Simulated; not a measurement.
# Sm4P: what a guessed cell relaxes into, part 2 of 3

Aim: relax a trial structure of Sm4P and see where it ends.

DFT PBE, scalar-relativistic, plane waves, PAW; 4f electrons in the core of a trivalent norm-conserving potential.

## (3) Coarse relaxation

Input file input.yaml:

```yaml
crystal:
  lattice:
    - [4.41329034, 0.0, 0.0]
    - [-2.20664517, 3.82202155, 0.0]
    - [0.0, 0.0, 7.54050951]
  atoms:
    - { symbol: Sm, position: [0.33333333, 0.66666667, 0.0] }
    - { symbol: Sm, position: [0.66666667, 0.33333333, 0.0] }
    - { symbol: Sm, position: [0.0, 0.0, 0.80302563] }
    - { symbol: Sm, position: [0.0, 0.0, 0.19697437] }
    - { symbol: P, position: [0.0, 0.0, 0.5] }
basis:
  ecutwfc: 690
kpoints:
  mp_grid: { grid: [6, 6, 2] }
hamiltonian:
  xc: pbe
  pseudopotentials:
    kind: paw
    paw: { Sm: "pseudopotentials/pbe/nc/lanthanide_3plus/Sm.nc.paw" }
scf:
  occupations: { method: gaussian, width: 0.1 }
  lower_state_search: "off"
output:
  forces: true
  stress: true
  eigenvalues: true
relax:
  adjacent_minimum: "off"
  f_tol: 0.04
  max_steps: 70
  cell: { stress_tol: 0.4 }
```

The run is started by

```sh
> dft run input.yaml --threads 1 --pin off --max-ram 2560MiB --backend cpu --events-out ev --progress --plain --runs-dir out
```

Standard output:

```text
Warning: RAYON_NUM_THREADS=1 ignored (pool sized by the plan → 1); use --threads N
Sm: read from a norm-conserving record beside PAW files; such a site has no one-centre terms, and under a hybrid no exact exchange with its core (scaled_semilocal), whatever hamiltonian.pseudopotentials.frozen_core_exchange says
Engine: dft, x86_64-unknown-linux-gnu
Pseudopotentials: kind: paw
Pseudopotential: Sm, nc, valence charge 11, recommended cutoff 680.284656 eV (normal), <dir>
Pseudopotential: P, paw, valence charge 5, recommended cutoff 420 eV (normal), P.paw
Functional definition: PBE
  parameter kappa = 0.804
  parameter beta = 0.06672455060314922
  exchange = pbe_x(kappa = kappa, mu = beta*pi^2/3)
  correlation = pbe_c(beta = beta)
Crystal: 5 atoms, lattice volume = 127.191 Å³
Basis set: ecut = 690 eV, 5229 PW (Γ), exchange–correlation on 80×80×144 points (8 copies of the dense FFT grid, shifted against one another)
Bands: 30, of which v1, the nominal top of the filled ones, is band 25 counted from 1 (24 counted from 0)
Symmetry: 24 space group operations
Space group: P6/mmm (ITA 191), of the structure as read, at distance tolerance 5.0e-5 Å
k-points: 14 of 72
Non-local potential: Sm, projectors of the file, l = 0: 2, l = 1: 2, l = 2: 2, l = 3: 1
Non-local potential: P, projectors of the file, l = 0: 2, l = 1: 2, l = 2: 2
PAW form: soft (Blöchl's): semilocal exchange-correlation on the pseudo side does not see the compensation charge
PAW one-centre angular grid: P, 110 points (default); XC on 64 Gauss nodes
Initial density: superposition of atomic densities (chi_scale 0.1, normalization cell, long waves kept (reshape's long-wave potential 0.20 eV rms))
Initial wavefunctions: pseudopotential atomic-orbital guess
Functional: x = pbe(κ = 0.804, μ = 0.2195149727645171), c = pbe(β = 0.06672455060314922)
SCF iter   1: F=—  HF=-5124.087413 eV  |F-HF|=—  |Δ(HF+E_count)|=         —  Δρ=1.14e-1  dr2=1.54e2  ethr=3.10e-3  ⟨swp⟩=7.3  Hψ=2195  notcnv=0
preconditioner: auto → Kerker (q_TF=auto, 2.327 Å⁻¹)  [metal: Δε(μ)=0.060 eV  Ē_g=4.124 eV  σ=0.100 eV  W_gap=0.31  n_scr=22 (ndim 8)  ℏωp=13.6 eV  f_vac=0.000  D(μ)=6.71/eV (n_scr^D=66)]
SCF iter   2: F=—  HF=-5110.117679 eV  |F-HF|=—  |Δ(HF+E_count)|=    1.40e1  Δρ=5.31e-2  dr2=2.78e1  ethr=3.10e-3  ⟨swp⟩=5.1  Hψ=1277  notcnv=0  defer=14
SCF iter   3: F=—  HF=-5106.569142 eV  |F-HF|=—  |Δ(HF+E_count)|=    3.55e0  Δρ=2.30e-2  dr2=2.25e0  ethr=3.10e-3  ⟨swp⟩=5.3  Hψ=1277  notcnv=0  defer=8
SCF iter   4: F=—  HF=-5106.040973 eV  |F-HF|=—  |Δ(HF+E_count)|=   5.28e-1  Δρ=1.07e-2  dr2=1.23e0  ethr=3.10e-3  ⟨swp⟩=3.4  Hψ=795  notcnv=0  defer=7
SCF iter   5: F=—  HF=-5105.893349 eV  |F-HF|=—  |Δ(HF+E_count)|=   1.48e-1  Δρ=4.73e-3  dr2=8.83e-2  ethr=2.51e-3  ⟨swp⟩=2.4  Hψ=559  notcnv=0  defer=7
SCF iter   6: F=—  HF=-5105.902973 eV  |F-HF|=—  |Δ(HF+E_count)|=   9.62e-3  Δρ=3.02e-3  dr2=2.97e-2  ethr=1.80e-4  ⟨swp⟩=2.4  Hψ=763  notcnv=0  defer=6
SCF iter   7: F=—  HF=-5105.903550 eV  |F-HF|=—  |Δ(HF+E_count)|=   5.77e-4  Δρ=5.50e-4  dr2=7.42e-4  ethr=6.06e-5  ⟨swp⟩=2.0  Hψ=576  notcnv=0  defer=6
SCF iter   8: F=—  HF=-5105.904286 eV  |F-HF|=—  |Δ(HF+E_count)|=   7.36e-4  Δρ=3.11e-4  dr2=4.04e-4  ethr=1.51e-6  ⟨swp⟩=3.0  Hψ=894  notcnv=0  defer=6
SCF iter   9: F=—  HF=-5105.904273 eV  |F-HF|=—  |Δ(HF+E_count)|=   1.36e-5  Δρ=5.61e-5  dr2=4.73e-6  ethr=8.24e-7  ⟨swp⟩=2.4  Hψ=666  notcnv=0  defer=6
SCF iter  10: F=—  HF=-5105.904383 eV  |F-HF|=—  |Δ(HF+E_count)|=   1.10e-4  Δρ=2.13e-5  dr2=9.57e-7  ethr=9.66e-9  ⟨swp⟩=3.4  Hψ=975  notcnv=0  defer=6
SCF iter  11: F=-5105.904383 eV  HF=-5105.904383 eV  |F-HF|=3.10e-8  |Δ(HF+E_count)|=   2.44e-7  Δρ=4.48e-6  dr2=3.34e-8  ethr=2.04e-10  ⟨swp⟩=11.4  Hψ=2982  notcnv=0
SCF 1 converged in 11 iterations: F = -5105.904383 eV  dr2 = 3.34e-8
relax step   1: F+E_penalty+E_count = -5105.90438283 eV  Δ(F+E_penalty+E_count) = +0.000e0 eV  max|allowed force component| = 2.401e-1 eV/Å  Δτ_max = 0.0000 Å  P = +36.504 GPa  Ω = 127.191 Å³  (11 SCF iters, dr2 threshold 1.00e-7 eV, accepted)
Crystal: 5 atoms, lattice volume = 143.197 Å³
Basis set: ecut = 690 eV, 5829 PW (Γ), exchange–correlation on 80×80×144 points (8 copies of the dense FFT grid, shifted against one another)
Initial density: handed on by an earlier stage of this run
Initial wavefunctions: those handed on with the density
SCF iter   1: F=—  HF=-5109.424999 eV  |F-HF|=—  |Δ(HF+E_count)|=         —  Δρ=1.87e-2  dr2=4.47e0  ethr=3.10e-3  ⟨swp⟩=9.7  Hψ=2377  notcnv=0
preconditioner: auto → LDOS  [metal: Δε(μ)=0.038 eV  Ē_g=3.557 eV  σ=0.100 eV  W_gap=0.21  n_scr=34 (ndim 8)  ℏωp=12.8 eV  f_vac=0.069  D(μ)=5.22/eV (n_scr^D=36)  β→1.0]
SCF iter   2: F=—  HF=-5108.862500 eV  |F-HF|=—  |Δ(HF+E_count)|=   5.62e-1  Δρ=7.43e-3  dr2=1.29e-1  ethr=3.10e-3  ⟨swp⟩=3.0  Hψ=740  notcnv=0  defer=8
SCF iter   3: F=—  HF=-5108.897036 eV  |F-HF|=—  |Δ(HF+E_count)|=   3.45e-2  Δρ=2.60e-3  dr2=4.10e-2  ethr=2.64e-4  ⟨swp⟩=2.4  Hψ=764  notcnv=0  defer=6
SCF iter   4: F=—  HF=-5108.894691 eV  |F-HF|=—  |Δ(HF+E_count)|=   2.34e-3  Δρ=6.80e-4  dr2=1.34e-3  ethr=8.37e-5  ⟨swp⟩=2.1  Hψ=661  notcnv=0  defer=5
SCF iter   5: F=—  HF=-5108.894797 eV  |F-HF|=—  |Δ(HF+E_count)|=   1.06e-4  Δρ=9.75e-5  dr2=1.86e-5  ethr=2.73e-6  ⟨swp⟩=2.1  Hψ=683  notcnv=0  defer=5
SCF iter   6: F=—  HF=-5108.894915 eV  |F-HF|=—  |Δ(HF+E_count)|=   1.18e-4  Δρ=2.18e-5  dr2=7.49e-7  ethr=3.79e-8  ⟨swp⟩=3.2  Hψ=953  notcnv=0  defer=5
SCF iter   7: F=-5108.894915 eV  HF=-5108.894915 eV  |F-HF|=4.95e-9  |Δ(HF+E_count)|=   2.32e-8  Δρ=4.46e-6  dr2=2.89e-8  ethr=1.02e-9  ⟨swp⟩=10.9  Hψ=2399  notcnv=0
SCF 2 converged in 7 iterations: F = -5108.894915 eV  dr2 = 2.89e-8
relax step   2: F+E_penalty+E_count = -5108.89491525 eV  Δ(F+E_penalty+E_count) = -2.991e0 eV  max|allowed force component| = 7.063e-2 eV/Å  Δτ_max = 0.0265 Å  P = +23.179 GPa  Ω = 143.197 Å³  energy of the carried Pulay correction = -4.023e-4 eV  (7 SCF iters, dr2 threshold 5.00e-7 eV, accepted)
Crystal: 5 atoms, lattice volume = 161.951 Å³
Basis set: ecut = 690 eV, 6653 PW (Γ), exchange–correlation on 80×80×144 points (8 copies of the dense FFT grid, shifted against one another)
SCF iter   1: F=—  HF=-5111.565788 eV  |F-HF|=—  |Δ(HF+E_count)|=         —  Δρ=1.79e-2  dr2=4.94e0  ethr=3.10e-3  ⟨swp⟩=9.5  Hψ=2301  notcnv=0
preconditioner: auto → LDOS  [metal: Δε(μ)=0.100 eV  Ē_g=3.350 eV  σ=0.100 eV  W_gap=0.47  n_scr=34 (ndim 8)  ℏωp=12.0 eV  f_vac=0.088  D(μ)=4.41/eV (n_scr^D=34)  β→1.0]
SCF iter   2: F=—  HF=-5111.006751 eV  |F-HF|=—  |Δ(HF+E_count)|=   5.59e-1  Δρ=8.21e-3  dr2=2.83e-1  ethr=3.10e-3  ⟨swp⟩=3.0  Hψ=798  notcnv=0  defer=6
SCF iter   3: F=—  HF=-5111.021976 eV  |F-HF|=—  |Δ(HF+E_count)|=   1.52e-2  Δρ=3.17e-3  dr2=9.63e-2  ethr=5.78e-4  ⟨swp⟩=2.4  Hψ=751  notcnv=0  defer=6
SCF iter   4: F=—  HF=-5111.014734 eV  |F-HF|=—  |Δ(HF+E_count)|=   7.24e-3  Δρ=9.64e-4  dr2=1.21e-2  ethr=1.97e-4  ⟨swp⟩=1.6  Hψ=523  notcnv=0  defer=6
SCF iter   5: F=—  HF=-5111.014149 eV  |F-HF|=—  |Δ(HF+E_count)|=   5.84e-4  Δρ=1.57e-4  dr2=1.34e-4  ethr=2.48e-5  ⟨swp⟩=2.1  Hψ=601  notcnv=0  defer=6
SCF iter   6: F=—  HF=-5111.014276 eV  |F-HF|=—  |Δ(HF+E_count)|=   1.26e-4  Δρ=4.19e-5  dr2=1.75e-5  ethr=2.74e-7  ⟨swp⟩=2.5  Hψ=726  notcnv=0  defer=6
SCF iter   7: F=—  HF=-5111.014277 eV  |F-HF|=—  |Δ(HF+E_count)|=   9.09e-7  Δρ=1.33e-5  dr2=1.04e-6  ethr=3.58e-8  ⟨swp⟩=2.4  Hψ=654  notcnv=0  defer=6
SCF iter   8: F=-5111.014276 eV  HF=-5111.014277 eV  |F-HF|=1.50e-7  |Δ(HF+E_count)|=   7.98e-8  Δρ=5.20e-6  dr2=1.71e-7  ethr=1.02e-9  ⟨swp⟩=10.4  Hψ=2376  notcnv=0
SCF 3 converged in 8 iterations: F = -5111.014276 eV  dr2 = 1.71e-7
relax step   3: F+E_penalty+E_count = -5111.01427647 eV  Δ(F+E_penalty+E_count) = -2.119e0 eV  max|allowed force component| = 1.785e-1 eV/Å  Δτ_max = 0.0192 Å  P = +13.634 GPa  Ω = 161.951 Å³  energy of the carried Pulay correction = -8.175e-4 eV  (8 SCF iters, dr2 threshold 5.00e-7 eV, accepted)
[... from here on, the SCF cycles and remarks between the steps are left out ...]
relax step   4: F+E_penalty+E_count = -5112.35724117 eV  Δ(F+E_penalty+E_count) = -1.343e0 eV  max|allowed force component| = 1.477e-1 eV/Å  Δτ_max = 0.0183 Å  P = +6.476 GPa  Ω = 183.633 Å³  energy of the carried Pulay correction = -1.236e-3 eV  (10 SCF iters, dr2 threshold 5.00e-7 eV, accepted)
relax step   5: F+E_penalty+E_count = -5112.88852033 eV  Δ(F+E_penalty+E_count) = -5.313e-1 eV  max|allowed force component| = 1.265e-1 eV/Å  Δτ_max = 0.0034 Å  P = +1.683 GPa  Ω = 204.458 Å³  energy of the carried Pulay correction = -1.588e-3 eV  (9 SCF iters, dr2 threshold 5.00e-7 eV, accepted)
relax step   6: F+E_penalty+E_count = -5112.96388487 eV  Δ(F+E_penalty+E_count) = -7.536e-2 eV  max|allowed force component| = 1.384e-1 eV/Å  Δτ_max = 0.0141 Å  P = +0.090 GPa  Ω = 214.366 Å³  energy of the carried Pulay correction = -1.741e-3 eV  (7 SCF iters, dr2 threshold 5.00e-7 eV, accepted)
relax step   7: F+E_penalty+E_count = -5112.96856910 eV  Δ(F+E_penalty+E_count) = -4.684e-3 eV  max|allowed force component| = 5.866e-2 eV/Å  Δτ_max = 0.0005 Å  P = -0.068 GPa  Ω = 215.998 Å³  energy of the carried Pulay correction = -1.766e-3 eV  (6 SCF iters, dr2 threshold 5.00e-7 eV, accepted)
relax step   8: F+E_penalty+E_count = -5112.96910965 eV  Δ(F+E_penalty+E_count) = -5.406e-4 eV  max|allowed force component| = 2.367e-3 eV/Å  Δτ_max = 0.0011 Å  P = +0.001 GPa  Ω = 215.927 Å³  energy of the carried Pulay correction = -1.765e-3 eV  (5 SCF iters, dr2 threshold 2.15e-7 eV, accepted)
relax step   9: F+E_penalty+E_count = -5113.33115115 eV  Δ(F+E_penalty+E_count) = -3.620e-1 eV  max|allowed force component| = 7.560e-4 eV/Å  Δτ_max = 0.0000 Å  P = +2.010 GPa  Ω = 215.927 Å³  stress off target by 2.24e0 GPa  SCF on the basis re-selected at this cell (its energy is not comparable with the rows above)  (6 SCF iters)
relax step  10: F+E_penalty+E_count = -5113.49954625 eV  Δ(F+E_penalty+E_count) = -1.684e-1 eV  max|allowed force component| = 1.920e-2 eV/Å  Δτ_max = 0.0201 Å  P = +0.696 GPa  Ω = 233.256 Å³  energy of the carried Pulay correction = -3.683e-4 eV  (11 SCF iters, dr2 threshold 5.00e-7 eV, accepted)
relax step  11: F+E_penalty+E_count = -5113.55023973 eV  Δ(F+E_penalty+E_count) = -5.069e-2 eV  max|allowed force component| = 1.283e-3 eV/Å  Δτ_max = 0.0398 Å  P = -0.066 GPa  Ω = 247.698 Å³  energy of the carried Pulay correction = -7.228e-4 eV  (8 SCF iters, dr2 threshold 5.00e-7 eV, accepted)
Basis set: ecut = 690 eV, 10201 PW (Γ), exchange–correlation on 100×100×150 points (8 copies of the dense FFT grid, shifted against one another)
iter 1 solved again at ethr=2.72e-6 eV; its pass at ethr=3.10e-3 eV (dr2=1.33e-3 eV) is discarded
SCF iter   1: F=—  HF=-5113.557480 eV  |F-HF|=—  |Δ(HF+E_count)|=         —  Δρ=2.00e-4  dr2=6.92e-6  ethr=2.72e-6  ⟨swp⟩=4.0  Hψ=3400  notcnv=0
eigensolver tolerance schedule: the retry pair's looser diagonalisation over-reported the residual by 191.47 of it (diagonalisation noise at 0.20 of the residual, at the tolerance the schedule requests for it); recorded, not acted on — ethr = c·dr2/N_el stays at c = 1.0e-1
preconditioner: auto → LDOS  [metal: Δε(μ)=0.032 eV  Ē_g=2.610 eV  σ=0.100 eV  W_gap=0.18  n_scr=34 (ndim 8)  ℏωp=9.7 eV  f_vac=0.150  D(μ)=6.80/eV (n_scr^D=42)  β→1.0]
SCF iter   2: F=—  HF=-5113.557516 eV  |F-HF|=—  |Δ(HF+E_count)|=   3.67e-5  Δρ=1.19e-5  dr2=1.96e-7  ethr=1.41e-8  ⟨swp⟩=3.1  Hψ=929  notcnv=0
SCF iter   3: F=—  HF=-5113.557350 eV  |F-HF|=—  |Δ(HF+E_count)|=   1.66e-4  Δρ=7.39e-6  dr2=6.66e-7  ethr=4.01e-10  ⟨swp⟩=2.9  Hψ=756  notcnv=0
SCF iter   4: F=—  HF=-5113.557350 eV  |F-HF|=—  |Δ(HF+E_count)|=   6.73e-8  Δρ=1.27e-6  dr2=1.81e-8  ethr=4.01e-10  ⟨swp⟩=2.5  Hψ=563  notcnv=0
SCF iter   5: F=-5113.557350 eV  HF=-5113.557350 eV  |F-HF|=9.99e-10  |Δ(HF+E_count)|=  6.59e-10  Δρ=3.14e-7  dr2=1.14e-9  ethr=6.53e-12  ⟨swp⟩=8.9  Hψ=2171  notcnv=0
SCF 12 converged in 5 iterations: F = -5113.557350 eV  dr2 = 1.14e-9
relax step  12: F+E_penalty+E_count = -5113.55734983 eV  Δ(F+E_penalty+E_count) = -7.110e-3 eV  max|allowed force component| = 7.673e-4 eV/Å  Δτ_max = 0.0000 Å  P = +0.003 GPa  Ω = 247.698 Å³  stress off target by 7.01e-3 GPa  SCF on the basis re-selected at this cell (its energy is not comparable with the rows above)  (5 SCF iters)
basis re-selected at this cell: Δ(F+E_penalty+E_count) = -7.110e-3 eV, ΔP = +0.069 GPa vs the last step (what re-selecting the basis moved, of the pressure what is left beyond the Pulay correction that the steps carried, after the strain that the cell walked since its last selection, with what the two solves' SCF thresholds leave and, on support functions, any second-order correction that the steps lacked; it is no measure of the basis error at this ecutwfc). The dense FFT grid was sized anew with the basis: this SCF ran on 50×50×75 points, the steps before it on 48×48×75, so part of this shift can come from that change (see relax.cell in the input reference). This SCF's stress stands 7.01e-3 GPa from its target on what of the cell is left free (relax.cell.stress_tol is 4.00e-1 GPa) and its largest allowed force component is 7.67e-4 eV/Å (relax.f_tol is 4.00e-2 eV/Å): within both
SCF converged after 5 iterations
Free energy (F): -5113.557350 eV
Harris-Foulkes:  -5113.557350 eV  (|F-HF|=9.99e-10)
Internal energy: -5113.523349 eV  (E = F + TS)
E sigma→0 (E₀):  -5113.540349 eV
Entropy (-TS):   -0.034001 eV (-6.800 meV/atom)
Fermi energy:    4.549733 eV
--- Per-component energies (eV) ---
  E_band       = -628.548740
  E_kinetic    = 1103.877965
  E_local      = -3790.697026  (includes V_loc(G=0)·N_el)
  E_nonlocal   = 166.147042
  E_hartree    = 1350.215628
  E_xc         = -1142.627741
  E_vxc        = -800.673568  (∫ρ·V_xc dr)
  E_paw        = -569.453312  (= ΣΔE_a)
  E_vpaw       = -7.633535  (= ΣTr[D̂ρ^β])
  E_aug_tail   = 0.000000  (compensation charges beyond the density's cutoff)
  E_ewald      = -2230.985905
  E_smearing   = -0.034001  (= −TS)
  E_closure    = 0.000000  (closes the sum)
  Σ components = -5113.557350   (vs F -5113.557350, Δ=0.00e0)
--- Forces (eV/Å), atoms counted from 1 ---
  atom   1  Sm     0.00000000     0.00000000     0.00000000
  atom   2  Sm     0.00000000    -0.00000000    -0.00000000
  atom   3  Sm     0.00000000     0.00000000    -0.00076735
  atom   4  Sm    -0.00000000    -0.00000000     0.00076735
  atom   5  P     -0.00000000     0.00000000     0.00000000
  max |Σ_I F_I| component: 2.78e-17 eV/Å
--- Stress (GPa, compression-positive) ---
        0.007010      -0.000000       0.000000
        0.000000       0.007010       0.000000
        0.000000       0.000000      -0.004978
  P = ⅓ Tr σ = 0.0030 GPa (0.030 kbar)
--- Band table (eV; the first three rows and the last of 14) ---
  k-point 0: bands = ["-36.7651", "-36.6435", "-36.4057", "-36.3695", "-16.3752", "-16.3752", "-16.3287", "-16.1562", "-16.0300", "-16.0300", "-15.9851", "-15.8462", "-15.8462", "-15.6355", "-15.6355", "-15.4952", "-3.6103", "1.4789", "3.4519", "3.6476", "3.6476", "4.2484", "4.2484", "4.3823", "4.5043", "4.8216", "4.8216", "5.4122", "5.4122", "6.7926"]
  k-point 1: bands = ["-36.7651", "-36.6435", "-36.4054", "-36.3698", "-16.3752", "-16.3752", "-16.3288", "-16.1562", "-16.0295", "-16.0295", "-15.9570", "-15.8470", "-15.8470", "-15.6353", "-15.6353", "-15.5280", "-3.5046", "1.1938", "3.1717", "4.0272", "4.0272", "4.2206", "4.2315", "4.2315", "4.2486", "4.2486", "4.7597", "5.4437", "5.4437", "6.8136"]
  k-point 2: bands = ["-36.7577", "-36.6506", "-36.4063", "-36.3695", "-16.4149", "-16.3738", "-16.3290", "-16.1668", "-16.0200", "-15.9774", "-15.9435", "-15.8465", "-15.8344", "-15.6909", "-15.6459", "-15.4962", "-3.6028", "1.7101", "3.4719", "3.4871", "3.6655", "4.2927", "4.3434", "4.3695", "4.5677", "4.7803", "4.7878", "5.0624", "5.6144", "6.5797"]
  k-point 13: bands = ["-36.7034", "-36.7034", "-36.4082", "-36.3698", "-16.5044", "-16.2712", "-16.2712", "-16.1774", "-16.1774", "-15.9046", "-15.8166", "-15.8166", "-15.7995", "-15.7995", "-15.6715", "-15.5332", "-3.4776", "2.3109", "3.3983", "3.3983", "3.7845", "3.9032", "3.9032", "4.0057", "4.8391", "4.8391", "5.3839", "5.3839", "5.8102", "5.8507"]
--- Relaxed structure (10 steps of the walk, 10 accepted, 2 SCFs on fresh bases) ---
  F+E_penalty+E_count = -5113.55734983 eV   max|allowed force component| = 7.673e-4 eV/Å   (the final SCF, on the basis selected at the relaxed cell)
  cell:  # Å, volume = 247.6980 Å³
    - [5.789757221895266, 1.2464635094502259e-33, -2.1408186828975634e-33]
    - [-2.894878610947633, 5.014076835905717, 1.2655675903209536e-33]
    - [-3.8502991481632466e-34, 3.8502991481632496e-34, 8.532398277143484]
  atoms:
    - { symbol: Sm, position: [0.3333333333333333, 0.6666666666666666, 1.6103771655925734e-19] }
    - { symbol: Sm, position: [0.6666666666666666, 0.3333333333333333, 1.6103771655925748e-19] }
    - { symbol: Sm, position: [1.0051443802835994e-34, -8.335403333546074e-35, 0.8038309460919447] }
    - { symbol: Sm, position: [1.5551582246924408e-34, 4.8290749791324834e-36, 0.19616905390805536] }
    - { symbol: P, position: [8.06451539216934e-34, 5.207002586195028e-35, 0.49999999999999994] }
```

It took 2.5 min on 1 thread of Intel Xeon at 2.70GHz, shared host; peak memory 0.63 GiB.

The steps of the relaxation:

```
step  E - E(step 1) (eV/cell)  largest force component (eV/Å)  pressure (GPa)  volume (Å³)
   1                   0.0000                          0.2401           36.50       127.19
   2                  -2.9905                          0.0706           23.18       143.20
   3                  -5.1099                          0.1785           13.63       161.95
   4                  -6.4529                          0.1477            6.48       183.63
   5                  -6.9841                          0.1265            1.68       204.46
   6                  -7.0595                          0.1384            0.09       214.37
   7                  -7.0642                          0.0587           -0.07       216.00
   8                  -7.0647                          0.0024            0.00       215.93
   9                  -7.4268                          0.0008            2.01       215.93
  10                  -7.5952                          0.0192            0.70       233.26
  11                  -7.6459                          0.0013           -0.07       247.70
  12                  -7.6530                          0.0008            0.00       247.70
```

Step 1 is the start. Steps 9, 12 each repeat the geometry before them on a plane-wave basis chosen anew, so the energy can jump there without any move.

|  | before | after | change |
| --- | --- | --- | --- |
| a (Å) | 4.413 | 5.790 | +31.2 % |
| b (Å) | 4.413 | 5.790 | +31.2 % |
| c (Å) | 7.541 | 8.532 | +13.2 % |
| volume (Å³/atom) | 25.44 | 49.54 | +94.7 % |
| shortest distance (Å) | 2.285 | 2.592 | +13.5 % |
| space group (0.01 Å) | P6/mmm | P6/mmm | same |


The run keeps the 24 symmetry operations of the start, so it could not have lowered the symmetry.

[end of part 2 of 3]
